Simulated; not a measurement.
# C2H5ClF2Si: single point in a Gaussian basis, by script

Wanted for C2H5ClF2Si: a single point in a Gaussian basis. SMILES: FC([SiH3])C(F)Cl.

Program: the Python package of the program. Level of theory: PBE0/def2-SVPD. These are calculated values, not measurements.

## Step 1: Starting point

Bond lengths: F1–C2 1.308 Å, C2–Si3 1.866 Å, C2–C4 1.583 Å, C4–F5 1.396 Å, C4–Cl6 1.771 Å, C2–H7 1.111 Å, Si3–H8 1.442 Å, Si3–H9 1.427 Å, Si3–H10 1.507 Å, C4–H11 1.020 Å. Angles (14 of 18 angles, heavy atoms first): F1–C2–Si3 107.9°, F1–C2–C4 112.6°, Si3–C2–C4 114.0°, C2–C4–F5 105.9°, C2–C4–Cl6 110.1°, F5–C4–Cl6 108.6°, F1–C2–H7 106.1°, Si3–C2–H7 109.6°, C4–C2–H7 106.4°, C2–Si3–H8 110.7°, C2–Si3–H9 112.2°, C2–Si3–H10 106.7°, C2–C4–H11 111.0°, F5–C4–H11 109.8°.

The script reads c2h5clf2si.xyz:

```xyz
11

F    -1.29240    0.64190    1.03800
C    -0.17880    0.09130    0.62730
Si   -0.62290   -1.30540   -0.52770
C     0.82670    1.14470    0.00670
F     0.15860    1.71940   -1.07660
Cl    1.18190    2.41460    1.18830
H     0.31640   -0.31720    1.53400
H    -1.35600   -2.33200    0.17140
H    -1.31990   -0.84600   -1.68480
H     0.67200   -1.95660   -0.93940
H     1.67980    0.68830   -0.31660
```

## Step 2: The script

The input, run_energy.py:

```python
# -*- coding: utf-8 -*-
"""Single point of C2H5ClF2Si in a Gaussian basis."""

import argparse
import json
import sys

import dft as az

parser = argparse.ArgumentParser(description="Single point of C2H5ClF2Si in a Gaussian basis.")
parser.add_argument("--basis", required=True, help="Gaussian basis set")
parser.add_argument("--functional", required=True, help="exchange-correlation functional")
args = parser.parse_args()

c2h5clf2si = az.Crystal.molecule_from_extxyz("c2h5clf2si.xyz")

setup = (
    c2h5clf2si.calculation()
    .basis(gaussian=args.basis)
    .functional(args.functional)
)
try:
    r = setup.run(threads=1, pin="off").report
except az.DftError as error:
    sys.exit(f"{type(error).__name__}: {error}")

print("reference energy %16.6f eV" % r["reference_energy_ev"])
print("total energy     %16.6f eV" % r["free_energy_ev"])
print("occupied orbitals outside the frozen core (up, down):", r["n_occupied"], " frozen:", r["n_frozen"], " virtual:", r["n_virtual"])

state = r["mean_field"]["state"]
print(f"mean field: {state['energy']['hartree']:.7f} Ha, <S^2> = {abs(state['spin_squared']):.4f}, stability: {state.get('stability', {}).get('kind')}")
with open("c2h5clf2si.json", "w") as handle:
    json.dump({k: r[k] for k in ("free_energy_ev", "reference_energy_ev", "n_occupied", "n_virtual")}, handle, indent=1)
```

## Step 3: The run

Launch:

```bash
> python run_energy.py --basis def2-SVPD --functional pbe0
```

What it wrote:

```text
reference energy    -27961.920563 eV
total energy        -27961.920563 eV
occupied orbitals outside the frozen core (up, down): [33, 33]  frozen: 0  virtual: [144, 144]
mean field: -1027.5816274 Ha, <S^2> = 0.0000, stability: minimum
```

It took 8.5 s on 1 thread of Arm Neoverse V2, shared host; peak memory 0.47 GiB.

File c2h5clf2si.json afterwards:

```json
{
 "free_energy_ev": -27961.920562734904,
 "reference_energy_ev": -27961.920562734904,
 "n_occupied": [
  33,
  33
 ],
 "n_virtual": [
  144,
  144
 ]
}
```

## Step 4: Size and end state of the run

From the engine's report, whether the script printed it or not:

```tsv
item	value
SCF cycles in all	15
orbitals	177
total energy (eV)	-27961.92056
```

## Step 5: Outcome

| quantity | value |
| --- | --- |
| total energy | -27961.9206 eV |

What this shows: The run converged in 15 cycles with 177 orbitals. The geometry is a force-field or estimated start, not a minimum of this method, and the basis set is short of its limit.
